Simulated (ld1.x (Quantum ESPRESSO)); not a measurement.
**Fr: generating and testing a TM potential**

Task: generate the file, and judge it by its errors in other configurations, its logarithmic derivatives, its ghosts and its cutoff.

Method: ld1.x (Quantum ESPRESSO) 7.5, PBE, scalar-relativistic.

## (1) Settings

Typed settings, in words:

- element: francium (Fr, Z = 87)
- type: norm-conserving Troullier–Martins (Kleinman–Bylander form)
- frozen core: [Rn]
- valence charge: 1
- reference configuration: 6d0 7s0 7p1
- partial waves: 7s (bound, empty): rc 4.20 bohr; 7p (bound): rc 3.45 bohr; 6d (bound, empty): rc 4.20 bohr
- local potential: the d channel
- core correction: not asked for

The nodes and maxima of the atom's own shells, from an earlier all-electron run, set the scale for the radii.

All-electron outer shells of the reference configuration (PBE, scalar-relativistic, ld1.x):

```tsv
shell	level (eV)	outermost node (bohr)	outermost maximum (bohr)
6s	-29.94	0.88	1.58
6p	-13.64	1.01	1.93
7s	-2.93	2.11	4.41
7p	-1.27	2.77	7.09
6d	-1.01	1.28	3.70
```

## (2) The generation run

The input, Fr.in:

```
 &input
   title='Fr', zed=87., rel=1, dft='PBE', iswitch=3,
   config='[Rn] 6d0 7s0 7p1',
   nld=3, rlderiv=4.55, eminld=-2.0, emaxld=5.0, deld=0.02
 /
 &inputp
   pseudotype=2, tm=.true., lloc=2,
   nlcc=.false.,
   file_pseudopw='Fr.UPF', file_wfcaegen='ae.wfc', file_wfcncgen='nc.wfc', file_beta='beta', file_chi='chi'
 /
3
7S  1  0   0.00   0.00  4.20  4.20  0.0
7P  2  1   1.00   0.00  3.45  3.45  0.0
6D  3  2   0.00   0.00  4.20  4.20  0.0
 &test
   configts(1)='6d0 7s0 7p1'
 /
```

Run with:

```sh
$ ld1.x < Fr.in > Fr.out
```

The output, Fr.out (without the banner and most projector matrices):

```text
     Program LD1 v.7.5
     --------------------------- All-electron run ----------------------------

     Fr
     scalar relativistic calculation

     atomic number is 87.00
     dft =PBE   lsd =0 sic =0 latt =0  beta=0.20 tr2=1.0E-14
     Exchange-correlation= PBE
                           (   1   4   3   4   0   0   0)
     mesh =1287 r(mesh) = 100.39294 a.u. xmin = -7.00 dx = 0.01250
     1 Ry =  13.60569312 eV, c = 137.03599908

     n l     nl                  e(Ry)          e(Ha)          e(eV)
     1 0     1S 1( 2.00)     -7454.3652     -3727.1826   -101421.8055
     2 0     2S 1( 2.00)     -1363.7543      -681.8772    -18554.8229
     2 1     2P 1( 6.00)     -1152.2320      -576.1160    -15676.9148
     3 0     3S 1( 2.00)      -336.4800      -168.2400     -4578.0433
     3 1     3P 1( 6.00)      -276.8956      -138.4478     -3767.3570
     4 0     4S 1( 2.00)       -81.4927       -40.7464     -1108.7651
     4 1     4P 1( 6.00)       -62.0001       -31.0000      -843.5537
     3 2     3D 1(10.00)      -220.8812      -110.4406     -3005.2423
     5 0     5S 1( 2.00)       -16.4104        -8.2052      -223.2755
     5 1     5P 1( 6.00)       -10.6597        -5.3298      -145.0324
     4 2     4D 1(10.00)       -40.9286       -20.4643      -556.8626
     6 0     6S 1( 2.00)        -2.2005        -1.1002       -29.9390
     5 2     5D 1(10.00)        -4.3442        -2.1721       -59.1052
     4 3     4F 1(14.00)       -18.0561        -9.0281      -245.6661
     6 1     6P 1( 6.00)        -1.0025        -0.5013       -13.6403
     6 2     6D 1( 0.00)        -0.0744        -0.0372        -1.0129
     7 0     7S 1( 0.00)        -0.2156        -0.1078        -2.9339
     7 1     7P 1( 1.00)        -0.0935        -0.0468        -1.2726

     final scf error:  5.1E-15 reached in  28 iterations

     Etot =  -48517.090508 Ry,  -24258.545254 Ha, -660108.644679 eV

     Ekin =   55907.613091 Ry,   27953.806546 Ha,  760661.826955 eV
     Encl = -121910.077815 Ry,  -60955.038907 Ha,-1658671.107348 eV
     Eh   =   18341.048198 Ry,    9170.524099 Ha,  249542.673331 eV
     Exc  =    -855.673982 Ry,    -427.836991 Ha,  -11642.037617 eV

     normalization and overlap integrals

     s(1S/1S) =  1.000000  <r> =   0.0148  <r2> =    0.0003  r(max) =   0.0090
     s(2S/2S) =  1.000000  <r> =   0.0622  <r2> =    0.0046  r(max) =   0.0528
     s(2P/2P) =  1.000000  <r> =   0.0572  <r2> =    0.0040  r(max) =   0.0443
     s(3S/3S) =  1.000000  <r> =   0.1604  <r2> =    0.0295  r(max) =   0.1491
     s(3P/3P) =  1.000000  <r> =   0.1635  <r2> =    0.0310  r(max) =   0.1491
     s(4S/4S) =  1.000000  <r> =   0.3501  <r2> =    0.1382  r(max) =   0.3317
     s(4P/4P) =  1.000000  <r> =   0.3751  <r2> =    0.1597  r(max) =   0.3531
     s(3D/3D) =  1.000000  <r> =   0.1484  <r2> =    0.0258  r(max) =   0.1220
     s(5S/5S) =  1.000000  <r> =   0.7497  <r2> =    0.6283  r(max) =   0.7023
     s(5P/5P) =  1.000000  <r> =   0.8475  <r2> =    0.8069  r(max) =   0.7859
     s(4D/4D) =  1.000000  <r> =   0.3914  <r2> =    0.1764  r(max) =   0.3576
     s(6S/6S) =  1.000000  <r> =   1.7609  <r2> =    3.4761  r(max) =   1.5826
     s(5D/5D) =  1.000000  <r> =   1.0341  <r2> =    1.2213  r(max) =   0.9018
     s(4F/4F) =  1.000000  <r> =   0.3972  <r2> =    0.1863  r(max) =   0.3156
     s(6P/6P) =  1.000000  <r> =   2.2434  <r2> =    5.7031  r(max) =   1.9330
     s(6D/6D) =  1.000000  <r> =   5.9656  <r2> =   44.2711  r(max) =   3.7028
     s(7S/7S) =  1.000000  <r> =   5.3904  <r2> =   33.2029  r(max) =   4.4110
     s(7P/7P) =  1.000000  <r> =   8.0195  <r2> =   72.3078  r(max) =   7.0929

     ------------------------ End of All-electron run ------------------------

     --------------------- Generating NC pseudopotential ---------------------

      Generating local pot.: lloc=2, matching radius rcloc =   4.2000

      Wfc   7S  rcut= 4.196  Using Troullier-Martins method

      Wfc   7P  rcut= 3.435  Using Troullier-Martins method

     ------------------- End of pseudopotential generation -------------------

     [... the all-electron block is printed once more ...]


     Computing logarithmic derivative in   4.55107
     Computing logarithmic derivative in   4.55107
     Computing the partial wave expansion
     R is outside the sphere for l=    0 j= 0.00
     R is outside the sphere for l=    1 j= 0.00
       no projector for channel:   2

     ---------------------- Testing the pseudopotential ----------------------

     Fr
     scalar relativistic calculation

     atomic number is 87.00   valence charge is  1.00
     dft =PBE   lsd =0 sic =0 latt =0  beta=0.20 tr2=1.0E-14
     mesh =1287 r(mesh) = 100.39294 xmin = -7.00 dx = 0.01250

     n l     nl             e AE (Ry)        e PS (Ry)    De AE-PS (Ry)
     3 2     6D   1( 0.00)       -0.07445       -0.07448        0.00003
     1 0     7S   1( 0.00)       -0.21564       -0.21564        0.00000
     2 1     7P   1( 1.00)       -0.09354       -0.09354       -0.00000

     eps = 2.0E-15  iter =  6

     Etot =  -48517.090508 Ry,  -24258.545254 Ha, -660108.644679 eV
     Etotps =    -0.171602 Ry,      -0.085801 Ha,      -2.334759 eV

     Ekin =       0.293954 Ry,       0.146977 Ha,       3.999448 eV
     Encl =      -0.328015 Ry,      -0.164008 Ha,      -4.462873 eV
     Ehrt =       0.112813 Ry,       0.056406 Ha,       1.534892 eV
     Ecxc =      -0.117752 Ry,      -0.058876 Ha,      -1.602092 eV
     Epseu=      -0.132601 Ry,      -0.066301 Ha,      -1.804134 eV

     ---------------------- End of pseudopotential test ----------------------
```

Run time: 2.1 s. Hardware: 1 thread of Neoverse-V2, shared host. (Generation and the later configuration tests together.)

Partial waves on a coarse radial grid (AE all-electron, PS pseudo):

| r (bohr) | 7s AE | 7s PS | 7p AE | 7p PS |
| --- | --- | --- | --- | --- |
| 0.210 | -0.0516 | 0.0078 | -0.0230 | 0.0356 |
| 0.420 | 0.0321 | 0.0161 | -0.0037 | 0.1145 |
| 0.630 | 0.1365 | 0.0253 | 0.0820 | 0.1759 |
| 0.840 | 0.0153 | 0.0360 | 0.0541 | 0.1781 |
| 1.050 | -0.1338 | 0.0488 | -0.0222 | 0.1325 |
| 1.260 | -0.2147 | 0.0644 | -0.0909 | 0.0785 |
| 1.470 | -0.2208 | 0.0833 | -0.1332 | 0.0409 |
| 1.680 | -0.1732 | 0.1064 | -0.1483 | 0.0211 |
| 1.890 | -0.0952 | 0.1341 | -0.1415 | 0.0124 |
| 2.100 | -0.0045 | 0.1667 | -0.1193 | 0.0092 |
| 2.310 | 0.0871 | 0.2039 | -0.0870 | 0.0094 |
| 2.520 | 0.1723 | 0.2447 | -0.0490 | 0.0131 |
| 2.730 | 0.2474 | 0.2876 | -0.0083 | 0.0227 |
| 2.940 | 0.3109 | 0.3304 | 0.0327 | 0.0424 |
| 3.150 | 0.3626 | 0.3705 | 0.0727 | 0.0738 |
| 3.360 | 0.4032 | 0.4057 | 0.1108 | 0.1108 |
| 3.570 | 0.4338 | 0.4344 | 0.1464 | 0.1464 |
| 3.780 | 0.4557 | 0.4558 | 0.1793 | 0.1793 |
| 3.990 | 0.4700 | 0.4700 | 0.2094 | 0.2094 |
| 4.200 | 0.4776 | 0.4776 | 0.2365 | 0.2365 |
| 4.410 | 0.4797 | 0.4797 | 0.2608 | 0.2608 |
| 4.620 | 0.4772 | 0.4772 | 0.2824 | 0.2824 |
| 4.830 | 0.4710 | 0.4710 | 0.3014 | 0.3014 |
| 5.040 | 0.4622 | 0.4622 | 0.3184 | 0.3184 |
| 5.250 | 0.4522 | 0.4522 | 0.3339 | 0.3339 |
| 5.460 | 0.4413 | 0.4413 | 0.3480 | 0.3480 |

## (3) Testing the new file in other configurations

The input, Fr.test.in:

```
 &input
   title='Fr', zed=87., rel=1, dft='PBE', iswitch=2,
   config='[Rn] 6d0 7s0 7p1'
 /
 &test
   file_pseudo='Fr.UPF', nconf=5,
   configts(1)='6d0 7s0 7p1',
   configts(2)='6d0 7s1 7p0',
   configts(3)='6d0 7s0.5 7p0',
   configts(4)='6d1 7s0 7p0',
   configts(5)='6d0.5 7s0.5 7p0'
 /
```

Run with:

```sh
$ ld1.x < Fr.test.in > Fr.test.out
```

Fr.test.out, the pseudopotential blocks, each with the warnings that came before it:

```text
     ---------------------- Testing the pseudopotential ----------------------

     Fr
     scalar relativistic calculation

     atomic number is 87.00   valence charge is  1.00
     dft =PBE   lsd =0 sic =0 latt =0  beta=0.20 tr2=1.0E-14
     mesh =1287 r(mesh) = 100.39294 xmin = -7.00 dx = 0.01250

     n l     nl             e AE (Ry)        e PS (Ry)    De AE-PS (Ry)
     3 2     6D   1( 0.00)       -0.07445       -0.07448        0.00003
     1 0     7S   1( 0.00)       -0.21564       -0.21564        0.00000
     2 1     7P   1( 1.00)       -0.09354       -0.09354       -0.00000

     eps = 5.6E-16  iter =  6

     Etot =  -48517.090508 Ry,  -24258.545254 Ha, -660108.644679 eV
     Etotps =    -0.171602 Ry,      -0.085801 Ha,      -2.334759 eV

     Ekin =       0.293954 Ry,       0.146977 Ha,       3.999447 eV
     Encl =      -0.328015 Ry,      -0.164008 Ha,      -4.462873 eV
     Ehrt =       0.112813 Ry,       0.056406 Ha,       1.534892 eV
     Ecxc =      -0.117752 Ry,      -0.058876 Ha,      -1.602092 eV
     Epseu=      -0.132601 Ry,      -0.066301 Ha,      -1.804133 eV

     ---------------------- End of pseudopotential test ----------------------

     BEWARE! Errors in PS-KS equations
     Warning: n=1, l=0 expected 0 nodes, found 1
     Warning: n=2, l=1 expected 0 nodes, found 2
     ---------------------- Testing the pseudopotential ----------------------

     Fr
     [...]
     n l     nl             e AE (Ry)        e PS (Ry)    De AE-PS (Ry)
     3 2     6D   1( 0.00)       -0.01618       -0.00485       -0.01133  !
     1 0     7S   1( 1.00)       -0.15944       -0.15944        0.00000
     2 1     7P   1( 0.00)       -0.04450       -0.04450        0.00000

     eps = 3.0E-31  iter =  3

     Etot =  -48517.208602 Ry,  -24258.604301 Ha, -660110.251427 eV
     Etotps =    -0.159442 Ry,      -0.079721 Ha,      -2.169319 eV
     dEtot_ae =      -0.118094 Ry
     dEtot_ps =       0.012160 Ry,   Delta E=      -0.130253 Ry

     [...]
     ---------------------- End of pseudopotential test ----------------------

     BEWARE! Errors in PS-KS equations
     ---------------------- Testing the pseudopotential ----------------------

     Fr
     [...]
     n l     nl             e AE (Ry)        e PS (Ry)    De AE-PS (Ry)
     3 2     6D   1( 0.00)       -0.14647       -0.19041        0.04394  !
     1 0     7S   1( 0.50)       -0.29443       -0.31183        0.01739  !
     2 1     7P   1( 0.00)       -0.14746       -0.14746        0.00000

     eps = 3.3E-29  iter =  9

     Etot =  -48517.095869 Ry,  -24258.547934 Ha, -660108.717608 eV
     Etotps =    -0.155913 Ry,      -0.077957 Ha,      -2.121310 eV
     dEtot_ae =      -0.005360 Ry
     dEtot_ps =       0.015688 Ry,   Delta E=      -0.021048 Ry

     [...]
     ---------------------- End of pseudopotential test ----------------------

     ---------------------- Testing the pseudopotential ----------------------

     Fr
     [...]
     n l     nl             e AE (Ry)        e PS (Ry)    De AE-PS (Ry)
     3 2     6D   1( 1.00)       -0.04481       -0.04607        0.00126
     1 0     7S   1( 0.00)       -0.18510       -0.18510        0.00000
     2 1     7P   1( 0.00)       -0.07113       -0.07113        0.00000

     eps = 8.8E-15  iter = 23

     Etot =  -48517.067018 Ry,  -24258.533509 Ha, -660108.325081 eV
     Etotps =    -0.186416 Ry,      -0.093208 Ha,      -2.536321 eV
     dEtot_ae =       0.023490 Ry
     dEtot_ps =      -0.014815 Ry,   Delta E=       0.038305 Ry

     [...]
     ---------------------- End of pseudopotential test ----------------------

     Warning: convergence not achieved
     ---------------------- Testing the pseudopotential ----------------------

     Fr
     [...]
     n l     nl             e AE (Ry)        e PS (Ry)    De AE-PS (Ry)
     3 2     6D   1( 0.50)       -0.03218       -0.00000       -0.03218  !
     1 0     7S   1( 0.50)       -0.17401       -0.19776        0.02375  !
     2 1     7P   1( 0.00)       -0.05901       -0.05901        0.00000

     eps = 2.6E-03  iter =201

     Etot =  -48517.137554 Ry,  -24258.568777 Ha, -660109.284763 eV
     Etotps =    -0.108295 Ry,      -0.054147 Ha,      -1.473422 eV
     dEtot_ae =      -0.047045 Ry
     dEtot_ps =       0.063307 Ry,   Delta E=      -0.110352 Ry

     [...]
     ---------------------- End of pseudopotential test ----------------------
```

3 tests gave no usable energy difference (6d0 7s1 7p0; 6d0 7s0.5 7p0; 6d0.5 7s0.5 7p0).

Energies count from the reference configuration 6d0 7s0 7p1; the error is all-electron less pseudo.

| valence configuration | charge | ΔE all-electron (eV) | error AE − PS (meV) |
| --- | --- | --- | --- |
| 6d1 7s0 7p0 | 0 | 0.320 | +521 |

## (4) Logarithmic derivatives

Taken from the files of the generation run. The phase is arctan(r·u′/u) with u = r·R, unwrapped, with energies in Ry. A pole is an energy at which the radial function vanishes at the test radius. The pseudo phase is shifted by a multiple of π to meet the all-electron one at the reference energy. Levels narrower than the energy grid can be missing from the poles. The last column is the largest difference on the grid between −1 and +1 Ry.

| channel | radius (bohr) | reference (Ry) | poles AE | poles PS | window around the reference with phases within 0.05 rad (Ry) | largest difference near zero (rad) |
| --- | --- | --- | --- | --- | --- | --- |
| s | 4.55 | -0.22 | 0.58, 3.76 | -0.29, 0.60, 2.89 | -0.3 to 1.4 | 3.132 |
| p | 4.55 | -0.09 | -0.96, 1.36, 4.80 | 0.08, 2.02 | -0.7 to 0.0 | 2.947 |
| d | 4.55 | -0.07 | 0.33, 2.70 | 0.33, 2.55 | below 1.1 | 0.016 |

Phases (rad) along the scan:

| E (Ry) | s AE | s PS | d AE | d PS |
| --- | --- | --- | --- | --- |
| -2.00 | 1.403 | 4.536 | 1.411 | 1.411 |
| -1.52 | 1.363 | 4.499 | 1.385 | 1.385 |
| -1.04 | 1.292 | 4.427 | 1.339 | 1.339 |
| -0.56 | 1.065 | 4.189 | 1.224 | 1.224 |
| -0.08 | -0.903 | -0.890 | -0.219 | -0.219 |
| 0.40 | -1.509 | -1.500 | -1.615 | -1.617 |
| 0.88 | -1.647 | -1.645 | -1.867 | -1.883 |
| 1.36 | -1.785 | -1.820 | -3.386 | -3.648 |
| 1.84 | -2.341 | -3.669 | -4.503 | -4.538 |
| 2.32 | -4.330 | -4.578 | -4.654 | -4.675 |
| 2.80 | -4.584 | -4.698 | -4.726 | -4.749 |
| 3.28 | -4.665 | -4.774 | -4.788 | -4.831 |
| 3.76 | -4.713 | -4.892 | -4.887 | -5.056 |
| 4.24 | -4.753 | -5.858 | -5.333 | -7.271 |
| 4.72 | -4.801 | -7.631 | -7.487 | -7.709 |

## (5) Plane-wave convergence, by spherical Bessel functions

A separate test, outside the generator: the pseudo-atom's Hamiltonian at the reference potential is diagonalised in spherical Bessel functions j_l(qr) that vanish at 20 bohr, with q² up to the cutoff.

All-electron valence levels (Ry): 7s -0.2156, 7p -0.0935, 6d -0.0745. The lowest levels of each channel (Ry) by cutoff; the last column sums, over occupied levels, occupation times the distance from the level at 400 Ry. A positive value at high cutoff is not a bound level.

| cutoff (Ry) | s #1 | s #2 | p #1 | p #2 | d #1 | f #1 | Σ f·Δε (mRy) |
| --- | --- | --- | --- | --- | --- | --- | --- |
| 8 | -0.2906 | -0.2156 | -0.8876 | -0.0812 | -0.0742 | 0.0417 | 12.0 |
| 12 | -0.2914 | -0.2156 | -0.9658 | -0.0815 | -0.0743 | 0.0417 | 11.7 |
| 15 | -0.2915 | -0.2156 | -1.0994 | -0.0822 | -0.0743 | 0.0417 | 11.0 |
| 21 | -0.2915 | -0.2156 | -1.5460 | -0.0844 | -0.0743 | 0.0417 | 8.8 |
| 25 | -0.2915 | -0.2156 | -1.9524 | -0.0875 | -0.0743 | 0.0417 | 5.7 |
| 35 | -0.2915 | -0.2156 | -2.2785 | -0.0919 | -0.0743 | 0.0417 | 1.3 |
| 40 | -0.2915 | -0.2156 | -2.3149 | -0.0926 | -0.0743 | 0.0417 | 0.5 |
| 50 | -0.2915 | -0.2156 | -2.3392 | -0.0931 | -0.0743 | 0.0417 | 0.1 |
| 400 | -0.2915 | -0.2156 | -2.3423 | -0.0932 | -0.0743 | 0.0417 | 0.0 |

The sum stays within 10 mRy from 21 Ry and within 1 mRy from 40 Ry. The sum leaves out empty levels, which can need more. Ghost test: ghost states, bound below the all-electron valence or empty levels of the same l: p at -31.9 eV, s at -4.0 eV.

## (6) Summary of results

| quantity | value |
| --- | --- |
| cutoffs for 10 and 1 mRy, occupied levels | 21 Ry and 40 Ry |
| bound ghosts | p at -31.87 eV, s at -3.97 eV |
| largest test error (AE − PS) | +521 meV, for 6d1 7s0 7p0 (3 tests unsolved) |
| largest phase difference near zero energy, channels read | 3.132 rad |

It has a bound ghost (p, s), a state that the atom doesn't have, and that rules the file out. The worst unpolarised test, 6d1 7s0 7p0, is off by 521 meV on 0.3 eV; by total energies transferability rates as poor. Of the tests 3 gave no usable energy difference, which is a warning in itself. The potential is soft on the atom at that tolerance: the looser tolerance needs 21 Ry. Of the channels read, s scatters worst near zero energy, by up to 3.13 rad. A step near π is an extra or missing state, not a misfit of shape. The pseudo curves have poles with no partner nearby in the atom's: s at -0.29 Ry, p at 0.08 Ry. At positive energy that is a spurious or a displaced resonance. These are tests on the free atom; a crystal test is still owed.
